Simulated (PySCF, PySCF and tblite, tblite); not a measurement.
# C6H8GeO: a path driven as rotation about a bond, and NMR exchange

How fast is rotation about a bond in C6H8GeO (`C=C1[CH2][GeH2]/[C]1=C/C=O`), and when do the exchanging lines merge?

Computed with tblite 0.8.0 (tight binding) and PySCF 2.14.0 (DFT, with response routines of our own); each step states its level. Atoms count from 0 throughout.

### 1 The molecule as given

16 atoms, charge 0, multiplicity 1; geometry from: force field or distance geometry start.

Bonds of the start (Å): C0–C1 1.33, C0–H8 1.08, C0–H9 1.07, C1–C2 1.49, C1–C4 1.55, C2–Ge3 1.82, C2–H10 1.11, C2–H11 1.12, C4–C5 1.33, C5–C6 1.47, C5–H14 1.07, C6–H15 1.07, C6–O7 1.26, Ge3–C4 1.92, Ge3–H12 1.54, Ge3–H13 1.56.

### 2 GFN2-xTB relaxation, start minimum

What the job is given:

```
{"job": {"xc": "GFN2-xTB", "basis": "xTB", "kind": "relax"}, "charge": 0, "multiplicity": 1}
C      0.120600     2.076700     0.174800
C     -0.425100     0.875200     0.021900
C     -1.831800     0.436800    -0.163300
Ge    -1.616300    -1.359800     0.001100
C      0.131600    -0.571300     0.021500
C      1.330700    -1.145900     0.012100
C      2.594600    -0.393100    -0.055500
O      3.695100    -1.003700     0.053600
H     -0.521000     2.949500     0.148600
H      1.162000     2.216600     0.355300
H     -2.502800     0.841000     0.629600
H     -2.205700     0.703100    -1.180900
H     -1.914200    -2.157600    -1.279900
H     -2.013300    -1.911200     1.401700
H      1.381400    -2.217900     0.042500
H      2.606500     0.670600    -0.194500
```

On the command line:

```console
$ OMP_NUM_THREADS=1 python ens_run.py task.json out
```

This one command runs the whole study; its stages follow in the order run.

The log of the run:

```text
step      E/eV     max force
  0    -619.32644    5.211
  1    -619.82771    4.282
  2    -619.95464    1.946
  3    -620.02807    0.968
  4    -620.13488    0.902
  5    -620.19018    0.829
  6    -620.23147    0.393
  7    -620.25476    0.395
  8    -620.27710    0.528
  9    -620.29601    0.502
 10    -620.30762    0.248
 11    -620.31279    0.168
 12    -620.31693    0.186
 13    -620.32078    0.182
 14    -620.32401    0.158
 15    -620.32634    0.141
 16    -620.32793    0.125
 17    -620.32896    0.083
 18    -620.32981    0.064
 19    -620.33069    0.081
 20    -620.33168    0.102
 21    -620.33274    0.089
 22    -620.33388    0.090
 23    -620.33515    0.109
 24    -620.33640    0.109
 25    -620.33743    0.078
 26    -620.33815    0.066
 27    -620.33869    0.064
 28    -620.33912    0.052
 29    -620.33947    0.047
 30    -620.33980    0.051
 31    -620.34021    0.064
 32    -620.34075    0.064
 33    -620.34135    0.067
 34    -620.34185    0.064
 35    -620.34226    0.062
 36    -620.34271    0.057
 37    -620.34334    0.066
 38    -620.34424    0.083
 39    -620.34546    0.097
 40    -620.34698    0.115
 41    -620.34878    0.141
 42    -620.35074    0.124
 43    -620.35276    0.119
 44    -620.35496    0.144
 45    -620.35720    0.151
 46    -620.35907    0.122
 47    -620.35921    0.253
 48    -620.36067    0.078
 49    -620.36128    0.057
 50    -620.36202    0.049
 51    -620.36301    0.076
 52    -620.36396    0.083
 53    -620.36501    0.071
 54    -620.36581    0.074
 55    -620.36653    0.075
 56    -620.36733    0.079
 57    -620.36815    0.079
 58    -620.36876    0.055
 59    -620.36915    0.042
 60    -620.36941    0.034
 61    -620.36961    0.030
 62    -620.36978    0.031
 63    -620.36994    0.032
 64    -620.37014    0.034
 65    -620.37040    0.037
 66    -620.37070    0.049
 67    -620.37109    0.071
 68    -620.37160    0.075
 69    -620.37232    0.078
 70    -620.37328    0.076
 71    -620.37434    0.072
 72    -620.37523    0.066
 73    -620.37587    0.064
 74    -620.37633    0.065
 75    -620.37680    0.055
 76    -620.37730    0.057
 77    -620.37763    0.043
 78    -620.37791    0.039
 79    -620.37826    0.053
 80    -620.37875    0.053
 81    -620.37926    0.050
 82    -620.37967    0.059
 83    -620.37997    0.058
 84    -620.38023    0.046
 85    -620.38047    0.040
 86    -620.38067    0.038
 87    -620.38081    0.026
 88    -620.38088    0.019
 89    -620.38093    0.021
 90    -620.38097    0.021
 91    -620.38101    0.017
 92    -620.38106    0.018
 93    -620.38111    0.016
 94    -620.38115    0.018
 95    -620.38119    0.019
 96    -620.38123    0.018
 97    -620.38128    0.017
 98    -620.38133    0.023
 99    -620.38140    0.024
100    -620.38144    0.015
101    -620.38146    0.011
102    -620.38148    0.012
103    -620.38149    0.013
104    -620.38152    0.012
105    -620.38154    0.012
106    -620.38157    0.012
107    -620.38160    0.012
108    -620.38162    0.015
109    -620.38165    0.015
110    -620.38167    0.012
111    -620.38168    0.009
112    -620.38169    0.008
113    -620.38170    0.007
114    -620.38171    0.006
115    -620.38172    0.006
116    -620.38172    0.007
117    -620.38173    0.006
118    -620.38174    0.006
119    -620.38174    0.006
120    -620.38175    0.007
121    -620.38176    0.008
122    -620.38177    0.007
123    -620.38177    0.005
124    -620.38178    0.004
125    -620.38178    0.002
```

Gain 1.055 eV; displacement 0.38 Å root mean square.

### 3 Relaxed scan, rotation

What the job is given:

```
{"job": {"xc": "GFN2-xTB", "basis": "xTB", "coordinate": [["t", [4, 5, 6, 7], 0.25], ["t", [4, 5, 6, 15], 0.25], ["t", [14, 5, 6, 7], 0.25], ["t", [14, 5, 6, 15], 0.25]], "kind": "drive"}, "charge": 0, "multiplicity": 1}
C      0.159273     1.855694     0.504055
C     -0.391846     0.729226     0.066566
C     -1.824262     0.544917    -0.389677
Ge    -1.688115    -1.389690     0.093203
C      0.138296    -0.633696     0.121866
C      1.392065    -1.094181     0.006738
C      2.562064    -0.274600    -0.275175
O      3.705498    -0.648842    -0.169203
H     -0.383839     2.786669     0.481457
H      1.152256     1.885609     0.918522
H     -2.534186     1.197172     0.114298
H     -1.918179     0.707528    -1.463836
H     -2.021366    -2.468768    -0.908065
H     -2.268814    -1.776339     1.426059
H      1.583721    -2.156263     0.101388
H      2.329835     0.744507    -0.639607
```

The log of the run:

```text
point  coordinate     E/eV
  0     90.600     -620.36768
  1    105.400     -620.32949
  2    120.400     -620.27676
  3    135.400     -620.22412
  4    150.600     -620.23693
  5    165.600     -620.22498
  6    180.700     -620.20199
  7    196.000     -620.20235
  8    211.200     -620.22960
  9    226.300     -620.27712
 10    241.200     -620.32186
 11    256.000     -620.34418
```

The highest point is number 6, 3.8 kcal/mol above the first.

### 4 Nudged elastic band, leg 1

The job, as its differences from that of step 3:

```diff
@@ -1,2 +1,2 @@
-{"job": {"xc": "GFN2-xTB", "basis": "xTB", "coordinate": [["t", [4, 5, 6, 7], 0.25], ["t", [4, 5, 6, 15], 0.25], ["t", [14, 5, 6, 7], 0.25], ["t", [14, 5, 6, 15], 0.25]], "kind": "drive"}, "charge": 0, "multiplicity": 1}
+{"job": {"xc": "GFN2-xTB", "basis": "xTB", "kind": "neb"}, "charge": 0, "multiplicity": 1}
 C      0.159273     1.855694     0.504055
```

The log of the run:

```text
image   E - E0 / eV
  0       0.0000
  1       0.0324
  2       0.0870
  3       0.1126
  4       0.0761
  5       0.0237
  6       0.0000
```

The highest point is number 3, 2.6 kcal/mol above the first.

### 5 Saddle search, leg 1

What the job is given:

```
{"job": {"xc": "GFN2-xTB", "basis": "xTB", "kind": "saddle"}, "charge": 0, "multiplicity": 1}
C      0.174417     1.923932     0.138763
C     -0.419676     0.743113     0.012330
C     -1.904079     0.538642    -0.229324
Ge    -1.675158    -1.421916     0.040407
C      0.131876    -0.617286     0.062992
C      1.385730    -1.087303     0.022905
C      2.626433    -0.313838     0.022632
O      3.622733    -0.615133    -0.585062
H     -0.401166     2.834584     0.095710
H      1.232520     2.038227     0.289267
H     -2.540187     1.105581     0.447627
H     -2.170950     0.821511    -1.248355
H     -2.066851    -2.408120    -1.030057
H     -2.140820    -1.968084     1.364507
H      1.532937    -2.157064    -0.076891
H      2.612243     0.583151     0.672551
```

The log of the run:

```text
step      E/eV     max force
  0    -620.26915   0.0600
  1    -620.28036   0.1595
  2    -620.27275   0.0643
  3    -620.27766   0.0544
  4    -620.28425   0.1274
  5    -620.27957   0.0572
  6    -620.28139   0.0557
  7    -620.28416   0.0783
  8    -620.28692   0.1048
  9    -620.28942   0.1057
 10    -620.29153   0.1003
 11    -620.29556   0.0885
 12    -620.30139   0.1865
 13    -620.29763   0.0486
 14    -620.30137   0.0633
 15    -620.30342   0.1102
 16    -620.30239   0.0358
 17    -620.30437   0.0322
 18    -620.30677   0.0455
 19    -620.30787   0.0864
 20    -620.30733   0.0378
 21    -620.30855   0.0266
 22    -620.31015   0.0319
 23    -620.31131   0.0409
 24    -620.31261   0.0381
 25    -620.31470   0.0217
 26    -620.31706   0.0499
 27    -620.31552   0.0197
 28    -620.31688   0.0167
 29    -620.31836   0.0742
 30    -620.31719   0.0184
 31    -620.31791   0.0160
 32    -620.31877   0.0211
 33    -620.31932   0.0293
 34    -620.31989   0.0253
 35    -620.32090   0.0152
 36    -620.32195   0.0394
 37    -620.32130   0.0104
 38    -620.32191   0.0127
 39    -620.32228   0.0332
 40    -620.32200   0.0120
 41    -620.32227   0.0083
 42    -620.32260   0.0131
 43    -620.32284   0.0177
 44    -620.32305   0.0153
 45    -620.32331   0.0205
 46    -620.32348   0.0167
 47    -620.32353   0.0266
 48    -620.32354   0.0020
lowest wavenumbers (cm-1): -95.6 65.3 124.7 152.7 261.8 280.1
```

Point group Cs; 1 imaginary mode, 96i cm⁻¹, carried by C6, C2, H15, C0. Steps downhill from it reached both ends.

### 6 Nudged elastic band, leg 2

What the job is given:

```
{"job": {"xc": "GFN2-xTB", "basis": "xTB", "kind": "neb"}, "charge": 0, "multiplicity": 1}
C      0.170451     1.840965    -0.562025
C     -0.394420     0.723932    -0.117700
C     -1.848373     0.539632     0.264999
Ge    -1.668793    -1.408759    -0.142117
C      0.149795    -0.634451    -0.097708
C      1.399298    -1.077934     0.100645
C      2.545591    -0.238237     0.418313
O      3.695872    -0.605317     0.388827
H     -0.380697     2.766741    -0.600701
H      1.184576     1.867292    -0.922156
H     -2.003686     0.737755     1.326004
H     -2.535128     1.166438    -0.299808
H     -2.172989    -1.846573    -1.490220
H     -2.047054    -2.456559     0.876307
H      1.604334    -2.140653     0.053348
H      2.285863     0.790415     0.734129
```

The log of the run:

```text
image   E - E0 / eV
  0       0.0000
  1       0.0401
  2       0.1209
  3       0.1813
  4       0.1516
  5       0.0652
  6       0.0333
```

The highest point is number 3, 4.2 kcal/mol above the first.

### 7 Saddle search, leg 2

What the job is given:

```
{"job": {"xc": "GFN2-xTB", "basis": "xTB", "kind": "saddle"}, "charge": 0, "multiplicity": 1}
C      0.250492     1.857539    -0.179285
C     -0.415361     0.714828    -0.093489
C     -1.922671     0.543326    -0.102769
Ge    -1.699161    -1.436368    -0.008137
C      0.111543    -0.652440     0.028197
C      1.368624    -1.072085     0.146566
C      2.581562    -0.225895     0.180028
O      3.227597     0.135111    -0.763207
H     -0.264227     2.800230    -0.268863
H      1.325973     1.895641    -0.175374
H     -2.392980     1.019303     0.757354
H     -2.384802     0.953127    -0.999765
H     -2.081601    -2.258948    -1.211376
H     -2.183743    -2.175050     1.215883
H      1.582538    -2.129222     0.256040
H      2.896218     0.030901     1.218199
```

The log of the run:

```text
step      E/eV     max force
  0    -620.20052   0.0234
  1    -620.20060   0.1477
  2    -620.20000   0.0228
  3    -620.20034   0.0685
  4    -620.19987   0.0114
  5    -620.20003   0.0212
  6    -620.20065   0.0071
  7    -620.20149   0.0157
  8    -620.20226   0.0164
  9    -620.20292   0.0168
 10    -620.20340   0.0159
 11    -620.20370   0.0160
 12    -620.20372   0.0033
lowest wavenumbers (cm-1): -109.4 60.5 102.8 144.0 232.2 255.0
```

Point group C1; 1 imaginary mode, 109i cm⁻¹, carried by O7, H15, C6. It was not shown to link both ends.

### 8 Saddle search, leg 2

What the job is given:

```
{"job": {"xc": "GFN2-xTB", "basis": "xTB", "kind": "saddle"}, "charge": 0, "multiplicity": 1}
C      0.253900     1.850572    -0.191318
C     -0.414089     0.709614    -0.102983
C     -1.921193     0.540339    -0.110244
Ge    -1.698928    -1.440230    -0.002086
C      0.112424    -0.657252     0.020735
C      1.370093    -1.070988     0.153081
C      2.576624    -0.213980     0.186675
O      3.244559     0.112145    -0.754248
H     -0.258342     2.794195    -0.281857
H      1.329329     1.885896    -0.187494
H     -2.393004     1.026288     0.743787
H     -2.379751     0.939106    -1.014258
H     -2.107350    -2.277118    -1.188803
H     -2.162082    -2.161051     1.240074
H      1.587932    -2.126959     0.266891
H      2.859878     0.089424     1.222047
```

The log of the run:

```text
step      E/eV     max force
  0    -620.20199   0.0387
  1    -620.20060   0.1586
  2    -620.20176   0.0375
  3    -620.20099   0.0672
  4    -620.20091   0.1349
  5    -620.20091   0.0206
  6    -620.20108   0.0266
  7    -620.20166   0.0109
  8    -620.20239   0.0261
  9    -620.20302   0.0156
 10    -620.20357   0.0291
 11    -620.20371   0.0114
 12    -620.20372   0.0024
lowest wavenumbers (cm-1): -109.4 60.8 102.8 144.0 232.2 255.0
```

Hardware: 1 thread of Arm Neoverse V2, shared host.

Point group C1; 1 imaginary mode, 109i cm⁻¹, carried by O7, H15, C6. It was not shown to link both ends.

### 9 Shieldings, start: PBE0/pcSseg-1

What the job is given:

```
{"job": {"kind": "nmr", "xc": "PBE0", "basis": "pcSseg-1", "pop": false}, "charge": 0, "multiplicity": 1}
C      0.159273     1.855694     0.504055
C     -0.391846     0.729226     0.066566
C     -1.824262     0.544917    -0.389677
Ge    -1.688115    -1.389690     0.093203
C      0.138296    -0.633696     0.121866
C      1.392065    -1.094181     0.006738
C      2.562064    -0.274600    -0.275175
O      3.705498    -0.648842    -0.169203
H     -0.383839     2.786669     0.481457
H      1.152256     1.885609     0.918522
H     -2.534186     1.197172     0.114298
H     -1.918179     0.707528    -1.463836
H     -2.021366    -2.468768    -0.908065
H     -2.268814    -1.776339     1.426059
H      1.583721    -2.156263     0.101388
H      2.329835     0.744507    -0.639607
```

The log of the run:

```text
coarse grid: 63456 points
cycle   1  E = -2384.5425122907  dE =  5.895e-01  |g| = 1.152e+00  |ddm| = 4.026e+00
cycle   2  E = -2384.1195383315  dE =  4.230e-01  |g| = 1.822e+00  |ddm| = 3.113e+00
cycle   3  E = -2384.6810631316  dE = -5.615e-01  |g| = 4.278e-01  |ddm| = 2.697e+00
cycle   4  E = -2384.7145022531  dE = -3.344e-02  |g| = 1.016e-01  |ddm| = 4.709e-01
cycle   5  E = -2384.7159576315  dE = -1.455e-03  |g| = 3.941e-02  |ddm| = 1.207e-01
cycle   6  E = -2384.7163173541  dE = -3.597e-04  |g| = 1.330e-02  |ddm| = 4.307e-02
cycle   7  E = -2384.7163596901  dE = -4.234e-05  |g| = 2.289e-03  |ddm| = 1.606e-02
cycle   8  E = -2384.7163607860  dE = -1.096e-06  |g| = 7.458e-04  |ddm| = 3.633e-03
final grid: 134472 points
cycle   9  E = -2384.7163754009  dE =  2.540e-07  |g| = 1.374e-03  |ddm| = 3.032e-03
cycle  10  E = -2384.7163740582  dE =  1.343e-06  |g| = 2.895e-03  |ddm| = 4.347e-03
cycle  11  E = -2384.7163758106  dE = -1.752e-06  |g| = 2.174e-04  |ddm| = 3.001e-03
cycle  12  E = -2384.7163758219  dE = -1.124e-08  |g| = 1.797e-05  |ddm| = 2.271e-04
cycle  13  E = -2384.7163758219  dE = -7.230e-11  |g| = 6.525e-06  |ddm| = 2.344e-05
converged SCF energy = -2384.7163758219

GIAO shielding tensors (ppm)
atom      isotropic    diamagn.    paramagn.     s11        s22        s33       span
  0 C       62.506     253.619    -191.112    -30.185     61.875    155.830    186.015
  1 C       30.332     260.617    -230.285    -79.629     41.186    129.440    209.069
  2 C      161.851     250.429     -88.578    141.176    155.747    188.631     47.455
  3 Ge    1484.053    2755.061   -1271.008   1396.863   1493.799   1561.496    164.633
  4 C       10.681     260.298    -249.617    -86.744     -8.678    127.464    214.208
  5 C       42.565     253.760    -211.194    -51.082     46.023    132.755    183.838
  6 C       -4.690     251.959    -256.649    -95.830    -17.461     99.221    195.051
  7 O     -357.007     394.452    -751.460  -1031.056   -426.357    386.391   1417.448
  8 H       26.157      30.303      -4.146     23.621     24.768     30.082      6.462
  9 H       26.024      32.137      -6.113     22.446     25.233     30.393      7.947
 10 H       29.332      30.131      -0.800     25.120     27.341     35.534     10.414
 11 H       28.916      29.483      -0.567     25.376     26.976     34.396      9.020
 12 H       26.703      28.213      -1.511     20.902     21.106     38.099     17.197
 13 H       26.725      28.446      -1.722     21.063     21.590     37.521     16.458
 14 H       25.381      31.685      -6.304     21.937     24.032     30.173      8.237
 15 H       21.474      31.037      -9.563     19.163     20.843     24.418      5.255
```

Wall time 27 s (1 thread of Arm Neoverse V2, shared host); peak memory 1 GiB.

This run: HOMO -7.01 eV, LUMO -2.34 eV; dipole 4.25 D.

### 10 Shieldings, saddle of leg 2: PBE0/pcSseg-1

What the job is given:

```
{"job": {"kind": "nmr", "xc": "PBE0", "basis": "pcSseg-1", "pop": false}, "charge": 0, "multiplicity": 1}
C      0.244484     1.861872    -0.006153
C     -0.416574     0.714826    -0.064070
C     -1.914907     0.535813    -0.216401
Ge    -1.704213    -1.431929     0.034599
C      0.108329    -0.653172     0.053867
C      1.368758    -1.074034     0.117058
C      2.580566    -0.226184     0.078052
O      3.170446     0.129143    -0.903358
H     -0.264225     2.808655    -0.084676
H      1.313868     1.898499     0.114086
H     -2.484404     1.089976     0.528347
H     -2.262141     0.851463    -1.199904
H     -2.073257    -2.369482    -1.086979
H     -2.208556    -2.041314     1.319178
H      1.587718    -2.130576     0.220996
H      2.954108     0.036445     1.095358
```

The log of the run:

```text
coarse grid: 63456 points
cycle   1  E = -2384.5226483814  dE =  6.024e-01  |g| = 1.165e+00  |ddm| = 4.116e+00
cycle   2  E = -2384.0781116882  dE =  4.445e-01  |g| = 1.871e+00  |ddm| = 2.381e+00
cycle   3  E = -2384.6713748299  dE = -5.933e-01  |g| = 4.131e-01  |ddm| = 1.925e+00
cycle   4  E = -2384.7015177486  dE = -3.014e-02  |g| = 9.548e-02  |ddm| = 3.378e-01
cycle   5  E = -2384.7028834309  dE = -1.366e-03  |g| = 1.891e-02  |ddm| = 8.744e-02
cycle   6  E = -2384.7029454687  dE = -6.204e-05  |g| = 9.898e-03  |ddm| = 2.395e-02
cycle   7  E = -2384.7029712960  dE = -2.583e-05  |g| = 1.995e-03  |ddm| = 1.032e-02
cycle   8  E = -2384.7029721192  dE = -8.232e-07  |g| = 6.322e-04  |ddm| = 2.332e-03
final grid: 134472 points
cycle   9  E = -2384.7030155131  dE =  1.658e-07  |g| = 1.149e-03  |ddm| = 2.409e-03
cycle  10  E = -2384.7030146399  dE =  8.732e-07  |g| = 2.317e-03  |ddm| = 2.635e-03
cycle  11  E = -2384.7030158054  dE = -1.165e-06  |g| = 1.727e-04  |ddm| = 1.785e-03
cycle  12  E = -2384.7030158123  dE = -6.886e-09  |g| = 2.193e-05  |ddm| = 1.605e-04
cycle  13  E = -2384.7030158123  dE = -9.277e-11  |g| = 7.944e-06  |ddm| = 2.712e-05
converged SCF energy = -2384.7030158123

GIAO shielding tensors (ppm)
atom      isotropic    diamagn.    paramagn.     s11        s22        s33       span
  0 C       66.046     255.283    -189.237    -33.863     73.774    158.226    192.089
  1 C       30.833     261.081    -230.248    -78.578     46.960    124.117    202.695
  2 C      163.188     251.093     -87.905    142.184    156.387    190.993     48.809
  3 Ge    1485.079    2754.798   -1269.719   1396.654   1476.960   1581.623    184.969
  4 C       33.934     258.522    -224.588    -46.816     20.940    127.679    174.495
  5 C       39.763     260.830    -221.067    -57.200     54.665    121.823    179.023
  6 C      -19.503     249.560    -269.063   -111.668    -38.245     91.405    203.073
  7 O     -407.893     397.959    -805.852  -1128.407   -464.060    368.789   1497.197
  8 H       26.299      30.545      -4.246     23.581     25.156     30.161      6.581
  9 H       26.230      33.233      -7.003     23.671     24.924     30.093      6.422
 10 H       29.219      29.943      -0.724     25.212     27.406     35.039      9.827
 11 H       29.047      29.795      -0.748     25.173     27.249     34.718      9.545
 12 H       26.810      28.371      -1.562     21.140     21.452     37.837     16.697
 13 H       26.780      28.408      -1.627     21.193     21.512     37.636     16.444
 14 H       25.499      31.279      -5.780     22.397     25.155     28.945      6.548
 15 H       20.958      28.075      -7.117     18.579     20.532     23.762      5.183
```

Wall time 27 s (1 thread of Arm Neoverse V2, shared host); peak memory 0.97 GiB.

This run: HOMO -6.96 eV, LUMO -1.61 eV; dipole 2.84 D.

(Continued in part 2 of 2.)
